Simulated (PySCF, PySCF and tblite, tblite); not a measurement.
# C8H7N: telling isomers apart by computed NMR, part 2 of 4

PySCF and tblite. Atoms count from 0.

## (9) Boltzmann average, isomer B: properties at KT2/pcSseg-1 in chloroform

Job settings and geometry (Å):

```
{"job": {"study": "conf", "smiles": "C1=CC1c1cccnc1", "search": {"seed": 6063, "n_embed": 60, "ff_keep": 14, "window": 2.5, "nmax": 4, "temps": [250, 298.15, 350], "t_ref": 298.15, "order": 0.001}, "level": {"nmr": {"xc": "KT2", "basis": "pcSseg-1", "solvent": "chloroform"}, "sp": {"xc": "PBE0", "basis": "def2-SVP", "solvent": "chloroform"}}, "kind": "conf"}, "charge": 0, "multiplicity": 1}
C      2.492217     0.672800     0.279112
C      2.474200    -0.069647    -0.782052
C      1.550444    -0.505954     0.329298
C      0.091426    -0.308963     0.215125
C     -0.464612     0.740223    -0.513452
C     -1.840506     0.866299    -0.579100
C     -2.621791    -0.065585     0.088205
N     -2.111188    -1.067286     0.783593
C     -0.798199    -1.180895     0.842500
H      2.842392     1.511860     0.826712
H      2.797306    -0.301380    -1.766118
H      1.828440    -1.369778     0.929342
H      0.179940     1.445573    -1.020794
H     -2.297546     1.670277    -1.135813
H     -3.702300    -0.012095     0.067971
H     -0.427822    -2.016505     1.424062
```

The program printed:

```text
conformer  sym    E(xTB)   E(DFT)   G(298.15 K)  weight  dipole/D
    1     Cs      0.000    0.000    0.000   1.0000    3.719

mean shielding (ppm) by class
class atoms           250 K   298.15 K      350 K
  0 C  0,1           80.668     80.668     80.668
  1 C  2            165.073    165.073    165.073
  2 C  3             45.393     45.393     45.393
  3 C  4               59.9       59.9       59.9
  4 C  5             66.463     66.463     66.463
  5 C  6             44.102     44.102     44.102
  6 N  7            -54.118    -54.118    -54.118
  7 C  8             42.891     42.891     42.891
  8 H  9,10          24.669     24.669     24.669
  9 H  11            29.036     29.036     29.036
 10 H  12             24.28      24.28      24.28
 11 H  13            24.357     24.357     24.357
 12 H  14            23.156     23.156     23.156
 13 H  15            22.911     22.911     22.911
```

The search (ETKDG and KDG, MMFF94s, GFN2-xTB) embedded 60 structures, kept 2 distinct ones after the force field and 1 after xTB; 1 was carried on (window 2.5 kcal/mol at the search's own energies). Energies: PBE0/def2-SVP in chloroform with D3(BJ).

Conformer by conformer (298 K):

| no. | group | mirror pair | ΔE xTB | ΔE DFT | ΔG | weight (%) | μ (D) | C0–C2–C3–C4 (°) | A, B, C (GHz) |
| --- | --- | --- | --- | --- | --- | --- | --- | --- | --- |
| 1 | Cs | no | 0.00 | 0.00 | 0.00 | 100.0 | 3.72 | 30 | 4.64, 1.18, 1.00 |

Energies in kcal/mol. ΔG holds xTB vibrations and rotation, symmetry numbers and mirror pairs.

Shifts against references run at the same level ($^{1}$H TMS 31.60, $^{13}$C TMS 186.2 ppm of shielding), by class of atoms, at 298 K:

| atoms | environment | average |
| --- | --- | --- |
| C8 | aromatic CH next to a ring nitrogen | 143.3 |
| C6 | aromatic CH next to a ring nitrogen | 142.1 |
| C3 | substituted aromatic carbon | 140.8 |
| C4 | aromatic CH | 126.3 |
| C5 | aromatic CH | 119.7 |
| C0, C1 | alkene CH | 105.5 |
| C2 | three-membered-ring carbon | 21.1 |
| H15 | hydrogen on an aromatic CH next to a ring nitrogen | 8.69 |
| H14 | hydrogen on an aromatic CH next to a ring nitrogen | 8.45 |
| H12 | hydrogen on an aromatic CH | 7.32 |
| H13 | hydrogen on an aromatic CH | 7.25 |
| H9, H10 | hydrogen on an alkene CH | 6.93 |
| H11 | hydrogen on a three-membered-ring carbon | 2.57 |
| N7 | pyridine-type ring nitrogen | -54.1 (σ) |

Effective distances for nuclear Overhauser effects, ⟨r⁻⁶⟩^(−1/6) over all pairs of two classes (Å): H11···H15 2.40; H12···H13 2.49; H13···H14 2.50; H9···H11 3.06; H9···H12 3.24; H11···H12 3.80.

## (10) GFN2-xTB relaxation, isomer C, conformer 1

Job settings and geometry (Å):

```
{"job": {"xc": "GFN2-xTB", "basis": "xTB", "kind": "relax"}, "charge": 0, "multiplicity": 1}
N     -0.594800     2.272400    -0.622600
C     -0.544700     0.967700    -0.230900
C     -1.675000     0.192500     0.042000
C     -1.602200    -1.171700     0.404000
C     -0.368400    -1.832800     0.531200
C      0.697400    -1.047700     0.242500
C      0.620500     0.265500    -0.111500
C      2.125100     0.329300    -0.222500
C      2.204200    -0.993800     0.133600
H      0.248700     2.799600    -0.734100
H     -1.482600     2.775000    -0.615700
H     -2.672800     0.647000    -0.043100
H     -2.525000    -1.727400     0.618300
H     -0.276500    -2.872600     0.798300
H      2.832500     1.102500    -0.486300
H      3.006100    -1.696500     0.285500
```

The program printed:

```text
step      E/eV     max force
  0    -639.53639    2.265
  1    -639.67636    1.090
  2    -639.69602    0.415
  3    -639.70184    0.236
  4    -639.70731    0.211
  5    -639.71316    0.272
  6    -639.71841    0.216
  7    -639.72259    0.202
  8    -639.72627    0.191
  9    -639.73033    0.172
 10    -639.73464    0.181
 11    -639.73834    0.172
 12    -639.74187    0.140
 13    -639.74433    0.105
 14    -639.74585    0.086
 15    -639.74679    0.071
 16    -639.74734    0.055
 17    -639.74775    0.071
 18    -639.74821    0.062
 19    -639.74870    0.055
 20    -639.74907    0.040
 21    -639.74907    0.040
 22    -639.74920    0.027
 23    -639.74937    0.027
 24    -639.74947    0.031
 25    -639.74966    0.035
 26    -639.74981    0.037
 27    -639.74995    0.034
 28    -639.75007    0.031
 29    -639.75019    0.031
 30    -639.75030    0.036
 31    -639.75042    0.029
 32    -639.75052    0.027
 33    -639.75060    0.026
 34    -639.75068    0.026
 35    -639.75076    0.027
 36    -639.75082    0.021
 37    -639.75088    0.016
 38    -639.75091    0.016
 39    -639.75094    0.013
 40    -639.75096    0.010
 41    -639.75097    0.009
 42    -639.75098    0.007
 43    -639.75099    0.006
 44    -639.75100    0.006
 45    -639.75101    0.008
 46    -639.75102    0.008
 47    -639.75103    0.006
 48    -639.75104    0.006
 49    -639.75104    0.006
 50    -639.75105    0.007
 51    -639.75106    0.006
 52    -639.75106    0.004
 53    -639.75107    0.005
 54    -639.75107    0.005
 55    -639.75107    0.003
```

The energy fell by 0.215 eV, and the atoms moved 0.07 Å (root mean square).

## (11) Shieldings, isomer C, conformer 1: KT2/pcSseg-1 in chloroform

Job settings and geometry (Å):

```
{"job": {"xc": "KT2", "basis": "pcSseg-1", "solvent": "chloroform", "kind": "nmr", "pop": false}, "charge": 0, "multiplicity": 1}
N     -0.657273     2.258581    -0.734039
C     -0.520909     0.958757    -0.280855
C     -1.679927     0.173281     0.016506
C     -1.605347    -1.134646     0.398189
C     -0.364687    -1.818458     0.529930
C      0.726320    -1.074429     0.248154
C      0.655850     0.288786    -0.149783
C      2.158419     0.299108    -0.233656
C      2.229349    -0.987650     0.142459
H      0.164975     2.835491    -0.657176
H     -1.513376     2.724659    -0.478368
H     -2.645312     0.652721    -0.070583
H     -2.516653    -1.674735     0.611066
H     -0.337688    -2.852966     0.835273
H      2.877447     1.052128    -0.496935
H      3.021214    -1.691684     0.308407
```

The program printed:

```text
coarse grid: 14096 points
cycle   1  E = -370.1049595473  dE =  1.544e+00  |g| = 5.395e-01  |ddm| = 4.332e+00
cycle   2  E = -370.0576719314  dE =  4.729e-02  |g| = 6.973e-01  |ddm| = 1.370e+00
cycle   3  E = -370.1836925831  dE = -1.260e-01  |g| = 7.866e-02  |ddm| = 8.499e-01
cycle   4  E = -370.1847296174  dE = -1.037e-03  |g| = 4.606e-02  |ddm| = 1.245e-01
cycle   5  E = -370.1852921197  dE = -5.625e-04  |g| = 1.415e-02  |ddm| = 6.410e-02
cycle   6  E = -370.1853439309  dE = -5.181e-05  |g| = 4.499e-03  |ddm| = 1.906e-02
cycle   7  E = -370.1853475283  dE = -3.597e-06  |g| = 2.639e-03  |ddm| = 6.875e-03
final grid: 138264 points
cycle   8  E = -370.1725925233  dE = -2.975e-04  |g| = 1.461e-02  |ddm| = 1.982e-01
cycle   9  E = -370.1725016703  dE =  9.085e-05  |g| = 2.295e-02  |ddm| = 4.000e-02
cycle  10  E = -370.1726305246  dE = -1.289e-04  |g| = 7.821e-03  |ddm| = 3.106e-02
cycle  11  E = -370.1726485767  dE = -1.805e-05  |g| = 1.116e-03  |ddm| = 9.928e-03
cycle  12  E = -370.1726488171  dE = -2.404e-07  |g| = 6.090e-04  |ddm| = 1.777e-03
cycle  13  E = -370.1726489160  dE = -9.885e-08  |g| = 1.354e-04  |ddm| = 7.295e-04
cycle  14  E = -370.1726489203  dE = -4.384e-09  |g| = 6.021e-05  |ddm| = 2.052e-04
cycle  15  E = -370.1726489213  dE = -9.438e-10  |g| = 1.093e-05  |ddm| = 6.927e-05
converged SCF energy = -370.1726489213

GIAO shielding tensors (ppm)
atom      isotropic    diamagn.    paramagn.     s11        s22        s33       span
  0 N      195.225     315.876    -120.651    160.166    181.161    244.347     84.181
  1 C       58.809     253.332    -194.523      2.825     27.365    146.237    143.411
  2 C       70.286     253.735    -183.450     -8.396     65.777    153.476    161.873
  3 C       62.134     253.724    -191.589    -29.819     53.555    162.666    192.485
  4 C       84.277     253.235    -168.958     16.264     64.722    171.846    155.582
  5 C       34.743     255.337    -220.594    -50.945     37.930    117.242    168.188
  6 C       61.877     249.911    -188.034      2.201     65.809    117.622    115.421
  7 C       41.859     247.294    -205.435    -53.655     53.228    126.004    179.659
  8 C       49.526     251.633    -202.107    -39.136     64.849    122.863    161.999
  9 H       28.446      32.000      -3.555     22.389     26.800     36.148     13.759
 10 H       28.469      30.232      -1.763     23.016     26.522     35.868     12.853
 11 H       25.953      31.317      -5.364     24.332     25.491     28.036      3.704
 12 H       25.541      29.919      -4.379     24.213     25.716     26.693      2.480
 13 H       26.288      31.121      -4.833     25.195     26.024     27.646      2.450
 14 H       25.050      32.211      -7.161     23.197     25.798     26.154      2.957
 15 H       25.633      32.269      -6.636     23.803     26.271     26.825      3.023
```

Run time: 10 s. Hardware: 1 thread of AMD EPYC 9R05, shared host.

In short: HOMO -4.51 eV, LUMO -2.37 eV; dipole 2.22 D.

## (12) Single-point energy, isomer C, conformer 1: PBE0/def2-SVP in chloroform

Changed since step 11:

```diff
@@ -1,2 +1,2 @@
-{"job": {"xc": "KT2", "basis": "pcSseg-1", "solvent": "chloroform", "kind": "nmr", "pop": false}, "charge": 0, "multiplicity": 1}
+{"job": {"xc": "PBE0", "basis": "def2-SVP", "solvent": "chloroform", "kind": "sp"}, "charge": 0, "multiplicity": 1}
 N     -0.657273     2.258581    -0.734039
```

The program printed:

```text
coarse grid: 14096 points
cycle   1  E = -362.9469418091  dE =  1.776e+00  |g| = 3.897e-01  |ddm| = 5.097e+00
cycle   2  E = -362.9554474587  dE = -8.506e-03  |g| = 3.640e-01  |ddm| = 9.418e-01
cycle   3  E = -362.9884463866  dE = -3.300e-02  |g| = 5.052e-02  |ddm| = 4.373e-01
cycle   4  E = -362.9887832379  dE = -3.369e-04  |g| = 3.389e-02  |ddm| = 8.561e-02
cycle   5  E = -362.9890822192  dE = -2.990e-04  |g| = 7.903e-03  |ddm| = 4.430e-02
cycle   6  E = -362.9890984527  dE = -1.623e-05  |g| = 1.881e-03  |ddm| = 1.050e-02
cycle   7  E = -362.9890992481  dE = -7.954e-07  |g| = 5.826e-04  |ddm| = 2.534e-03
final grid: 138264 points
cycle   8  E = -363.0392529584  dE = -3.175e-05  |g| = 6.808e-03  |ddm| = 4.521e-02
cycle   9  E = -363.0392542820  dE = -1.324e-06  |g| = 6.675e-03  |ddm| = 1.623e-02
cycle  10  E = -363.0392654612  dE = -1.118e-05  |g| = 9.141e-04  |ddm| = 7.763e-03
cycle  11  E = -363.0392656628  dE = -2.016e-07  |g| = 2.242e-04  |ddm| = 1.134e-03
cycle  12  E = -363.0392656748  dE = -1.203e-08  |g| = 1.005e-04  |ddm| = 3.528e-04
cycle  13  E = -363.0392656773  dE = -2.534e-09  |g| = 1.861e-05  |ddm| = 1.212e-04
cycle  14  E = -363.0392656774  dE = -7.424e-11  |g| = 8.527e-06  |ddm| = 3.162e-05
converged SCF energy = -363.0392656774
```

Wall time 4.8 s (1 thread of AMD EPYC 9R05, shared host).

In short: HOMO -5.38 eV, LUMO -1.41 eV; dipole 2.22 D.

## (13) Averages, isomer C: properties at KT2/pcSseg-1 in chloroform

Job settings and geometry (Å):

```
{"job": {"study": "conf", "smiles": "Nc1cccc2c1C=C2", "search": {"seed": 6063, "n_embed": 60, "ff_keep": 14, "window": 2.5, "nmax": 4, "temps": [250, 298.15, 350], "t_ref": 298.15, "order": 0.001}, "level": {"nmr": {"xc": "KT2", "basis": "pcSseg-1", "solvent": "chloroform"}, "sp": {"xc": "PBE0", "basis": "def2-SVP", "solvent": "chloroform"}}, "kind": "conf"}, "charge": 0, "multiplicity": 1}
N     -0.657273     2.258581    -0.734039
C     -0.520909     0.958757    -0.280855
C     -1.679927     0.173281     0.016506
C     -1.605347    -1.134646     0.398189
C     -0.364687    -1.818458     0.529930
C      0.726320    -1.074429     0.248154
C      0.655850     0.288786    -0.149783
C      2.158419     0.299108    -0.233656
C      2.229349    -0.987650     0.142459
H      0.164975     2.835491    -0.657176
H     -1.513376     2.724659    -0.478368
H     -2.645312     0.652721    -0.070583
H     -2.516653    -1.674735     0.611066
H     -0.337688    -2.852966     0.835273
H      2.877447     1.052128    -0.496935
H      3.021214    -1.691684     0.308407
```

The program printed:

```text
conformer  sym    E(xTB)   E(DFT)   G(298.15 K)  weight  dipole/D
    1     C1      0.000    0.000    0.000   1.0000    2.223

mean shielding (ppm) by class
class atoms           250 K   298.15 K      350 K
  0 N  0            195.225    195.225    195.225
  1 C  1             58.809     58.809     58.809
  2 C  2             70.286     70.286     70.286
  3 C  3             62.134     62.134     62.134
  4 C  4             84.277     84.277     84.277
  5 C  5             34.742     34.742     34.742
  6 C  6             61.877     61.877     61.877
  7 C  7             41.859     41.859     41.859
  8 C  8             49.526     49.526     49.526
  9 H  9,10          28.457     28.457     28.457
 10 H  11            25.953     25.953     25.953
 11 H  12            25.541     25.541     25.541
 12 H  13            26.288     26.288     26.288
 13 H  14             25.05      25.05      25.05
 14 H  15            25.633     25.633     25.633
```

The search (ETKDG and KDG, MMFF94s, GFN2-xTB) embedded 60 structures, kept 1 distinct ones after the force field and 1 after xTB; 1 was carried on (window 2.5 kcal/mol at the search's own energies). Energies: PBE0/def2-SVP in chloroform with D3(BJ).

The conformers at 298 K:

| no. | group | mirror pair | ΔE xTB | ΔE DFT | ΔG | weight (%) | μ (D) | H9–N0–C1–C2 (°) | A, B, C (GHz) |
| --- | --- | --- | --- | --- | --- | --- | --- | --- | --- |
| 1 | C1 | yes | 0.00 | 0.00 | 0.00 | 100.0 | 2.22 | 162 | 2.57, 2.00, 1.12 |

Energies in kcal/mol. ΔG holds xTB vibrations and rotation, symmetry numbers and mirror pairs.

Shifts against references run at the same level ($^{1}$H TMS 31.60, $^{13}$C TMS 186.2 ppm of shielding), by class of atoms, at 298 K:

| atoms | environment | average |
| --- | --- | --- |
| C5 | substituted aromatic carbon | 151.5 |
| C7 | alkene CH | 144.3 |
| C8 | alkene CH | 136.7 |
| C1 | aromatic carbon bearing nitrogen | 127.4 |
| C6 | substituted aromatic carbon | 124.3 |
| C3 | aromatic CH | 124.1 |
| C2 | aromatic CH | 115.9 |
| C4 | aromatic CH | 101.9 |
| H14 | hydrogen on an alkene CH | 6.55 |
| H12 | hydrogen on an aromatic CH | 6.06 |
| H15 | hydrogen on an alkene CH | 5.97 |
| H11 | hydrogen on an aromatic CH | 5.65 |
| H13 | hydrogen on an aromatic CH | 5.32 |
| H9, H10 | hydrogen on an aniline-type nitrogen | 3.15 |
| N0 | aniline-type nitrogen | 195.2 (σ) |

Effective distances for nuclear Overhauser effects, ⟨r⁻⁶⟩^(−1/6) over all pairs of two classes (Å): H11···H12 2.43; H12···H13 2.49; H9···H11 2.65; H14···H15 2.86; H9···H14 3.59; H13···H15 3.59.

## (14) GFN2-xTB relaxation, isomer D, conformer 1

Job settings and geometry (Å):

```
{"job": {"xc": "GFN2-xTB", "basis": "xTB", "kind": "relax"}, "charge": 0, "multiplicity": 1}
C      2.071800     0.799000    -0.006300
C      2.112900    -0.572300    -0.209900
C      0.960100    -1.349900    -0.238600
C     -0.270500    -0.672400    -0.089800
N     -1.557900    -1.170700    -0.069900
C     -2.455900    -0.149500     0.111700
C     -1.734300     1.023300     0.233100
C     -0.348600     0.703500     0.119400
C      0.839000     1.449300     0.154700
H      2.979000     1.379200     0.028000
H      3.080000    -1.065100    -0.323300
H      0.993600    -2.422600    -0.392000
H     -1.804300    -2.140800    -0.189100
H     -3.510300    -0.342900     0.144100
H     -2.159000     2.012600     0.399100
H      0.796700     2.528200     0.317200
```

The program printed:

```text
step      E/eV     max force
  0    -642.56238    1.570
  1    -642.61895    0.633
  2    -642.63641    0.416
  3    -642.64706    0.246
  4    -642.65478    0.213
  5    -642.65621    0.100
  6    -642.65681    0.082
  7    -642.65729    0.073
  8    -642.65764    0.042
  9    -642.65777    0.025
 10    -642.65777    0.025
 11    -642.65782    0.020
 12    -642.65789    0.016
 13    -642.65791    0.013
 14    -642.65796    0.017
 15    -642.65799    0.012
 16    -642.65800    0.011
 17    -642.65801    0.009
 18    -642.65802    0.008
 19    -642.65802    0.007
 20    -642.65803    0.006
 21    -642.65803    0.009
 22    -642.65804    0.007
 23    -642.65804    0.004
```

Gain 0.096 eV; displacement 0.02 Å root mean square.

## (15) Shieldings, isomer D, conformer 1: KT2/pcSseg-1 in chloroform

Job settings and geometry (Å):

```
{"job": {"xc": "KT2", "basis": "pcSseg-1", "solvent": "chloroform", "kind": "nmr", "pop": false}, "charge": 0, "multiplicity": 1}
C      2.033590     0.804291    -0.001961
C      2.092476    -0.578459    -0.199184
C      0.948475    -1.345634    -0.241570
C     -0.267609    -0.693984    -0.081699
N     -1.543132    -1.180259    -0.078229
C     -2.414269    -0.142826     0.113873
C     -1.726149     1.023807     0.237636
C     -0.343702     0.706373     0.117067
C      0.831825     1.456000     0.156838
H      2.955675     1.366420     0.025196
H      3.055651    -1.051827    -0.320844
H      0.993300    -2.414487    -0.393708
H     -1.801092    -2.144889    -0.196632
H     -3.472720    -0.318680     0.147802
H     -2.143036     1.998529     0.395043
H      0.793117     2.524567     0.308960
```

The program printed:

```text
coarse grid: 14096 points
cycle   1  E = -370.2058604182  dE =  1.602e+00  |g| = 5.268e-01  |ddm| = 4.255e+00
cycle   2  E = -370.1193193058  dE =  8.654e-02  |g| = 7.629e-01  |ddm| = 1.492e+00
cycle   3  E = -370.2779211050  dE = -1.586e-01  |g| = 2.019e-01  |ddm| = 1.037e+00
cycle   4  E = -370.2886148035  dE = -1.069e-02  |g| = 3.408e-02  |ddm| = 2.172e-01
cycle   5  E = -370.2888695849  dE = -2.548e-04  |g| = 1.303e-02  |ddm| = 5.104e-02
cycle   6  E = -370.2889056304  dE = -3.605e-05  |g| = 5.722e-03  |ddm| = 1.701e-02
cycle   7  E = -370.2889139482  dE = -8.318e-06  |g| = 1.565e-03  |ddm| = 6.428e-03
final grid: 138264 points
cycle   8  E = -370.2767228751  dE = -3.043e-04  |g| = 1.303e-02  |ddm| = 1.655e-01
cycle   9  E = -370.2766904513  dE =  3.242e-05  |g| = 1.667e-02  |ddm| = 3.173e-02
cycle  10  E = -370.2767646372  dE = -7.419e-05  |g| = 3.641e-03  |ddm| = 2.209e-02
cycle  11  E = -370.2767681485  dE = -3.511e-06  |g| = 9.190e-04  |ddm| = 4.466e-03
cycle  12  E = -370.2767683653  dE = -2.169e-07  |g| = 2.687e-04  |ddm| = 1.203e-03
cycle  13  E = -370.2767683809  dE = -1.553e-08  |g| = 1.133e-04  |ddm| = 3.381e-04
cycle  14  E = -370.2767683839  dE = -3.090e-09  |g| = 3.493e-05  |ddm| = 1.321e-04
cycle  15  E = -370.2767683843  dE = -3.172e-10  |g| = 4.721e-06  |ddm| = 3.559e-05
converged SCF energy = -370.2767683843

GIAO shielding tensors (ppm)
atom      isotropic    diamagn.    paramagn.     s11        s22        s33       span
  0 C       71.157     254.001    -182.844    -26.467     64.282    175.657    202.125
  1 C       69.871     253.459    -183.588    -27.434     62.133    174.914    202.348
  2 C       80.027     252.294    -172.266      0.534     67.284    172.264    171.730
  3 C       56.159     254.165    -198.006    -15.741     36.111    148.106    163.847
  4 N      116.475     328.819    -212.345     52.943    125.137    171.344    118.401
  5 C       66.773     250.355    -183.582     -7.264     67.316    140.266    147.530
  6 C       87.860     247.169    -159.309     19.799     85.693    158.088    138.289
  7 C       63.403     258.724    -195.321     -2.095     23.160    169.145    171.240
  8 C       70.644     248.531    -177.887    -17.892     59.161    170.663    188.555
  9 H       24.403      29.872      -5.469     20.187     26.168     26.853      6.666
 10 H       24.342      29.862      -5.520     20.093     26.053     26.881      6.789
 11 H       24.102      30.672      -6.570     18.993     25.892     27.421      8.428
 12 H       23.373      31.616      -8.243     15.587     24.201     30.331     14.744
 13 H       24.353      28.958      -4.605     20.340     25.353     27.367      7.028
 14 H       24.923      32.047      -7.124     21.093     26.210     27.466      6.373
 15 H       23.765      31.691      -7.926     18.871     25.272     27.153      8.282
```

Run time: 10 s. Hardware: 1 thread of AMD EPYC 9R05, shared host.

Key values: HOMO -5.12 eV, LUMO -1.18 eV; dipole 2.88 D.

## (16) Single-point energy, isomer D, conformer 1: PBE0/def2-SVP in chloroform

Changed since step 15:

```diff
@@ -1,2 +1,2 @@
-{"job": {"xc": "KT2", "basis": "pcSseg-1", "solvent": "chloroform", "kind": "nmr", "pop": false}, "charge": 0, "multiplicity": 1}
+{"job": {"xc": "PBE0", "basis": "def2-SVP", "solvent": "chloroform", "kind": "sp"}, "charge": 0, "multiplicity": 1}
 C      2.033590     0.804291    -0.001961
```

The program printed:

```text
coarse grid: 14096 points
cycle   1  E = -363.0489961155  dE =  1.863e+00  |g| = 3.916e-01  |ddm| = 5.122e+00
cycle   2  E = -363.0372068197  dE =  1.179e-02  |g| = 4.600e-01  |ddm| = 1.088e+00
cycle   3  E = -363.0932959049  dE = -5.609e-02  |g| = 1.021e-01  |ddm| = 6.010e-01
cycle   4  E = -363.0957232703  dE = -2.427e-03  |g| = 2.805e-02  |ddm| = 1.251e-01
cycle   5  E = -363.0959088253  dE = -1.856e-04  |g| = 5.995e-03  |ddm| = 3.519e-02
cycle   6  E = -363.0959168418  dE = -8.017e-06  |g| = 2.315e-03  |ddm| = 8.438e-03
final grid: 138264 points
cycle   7  E = -363.1459575253  dE = -3.349e-05  |g| = 7.557e-03  |ddm| = 4.455e-02
cycle   8  E = -363.1459541940  dE =  3.331e-06  |g| = 8.524e-03  |ddm| = 1.814e-02
cycle   9  E = -363.1459728799  dE = -1.869e-05  |g| = 1.339e-03  |ddm| = 9.828e-03
cycle  10  E = -363.1459733729  dE = -4.930e-07  |g| = 2.261e-04  |ddm| = 1.703e-03
cycle  11  E = -363.1459733843  dE = -1.137e-08  |g| = 9.886e-05  |ddm| = 3.746e-04
cycle  12  E = -363.1459733867  dE = -2.465e-09  |g| = 2.193e-05  |ddm| = 1.219e-04
cycle  13  E = -363.1459733868  dE = -1.043e-10  |g| = 9.370e-06  |ddm| = 3.206e-05
converged SCF energy = -363.1459733868
```

It took 4.6 s on 1 thread of AMD EPYC 9R05, shared host.

This run: HOMO -5.97 eV, LUMO -0.25 eV; dipole 2.93 D.

[end of part 2 of 4]
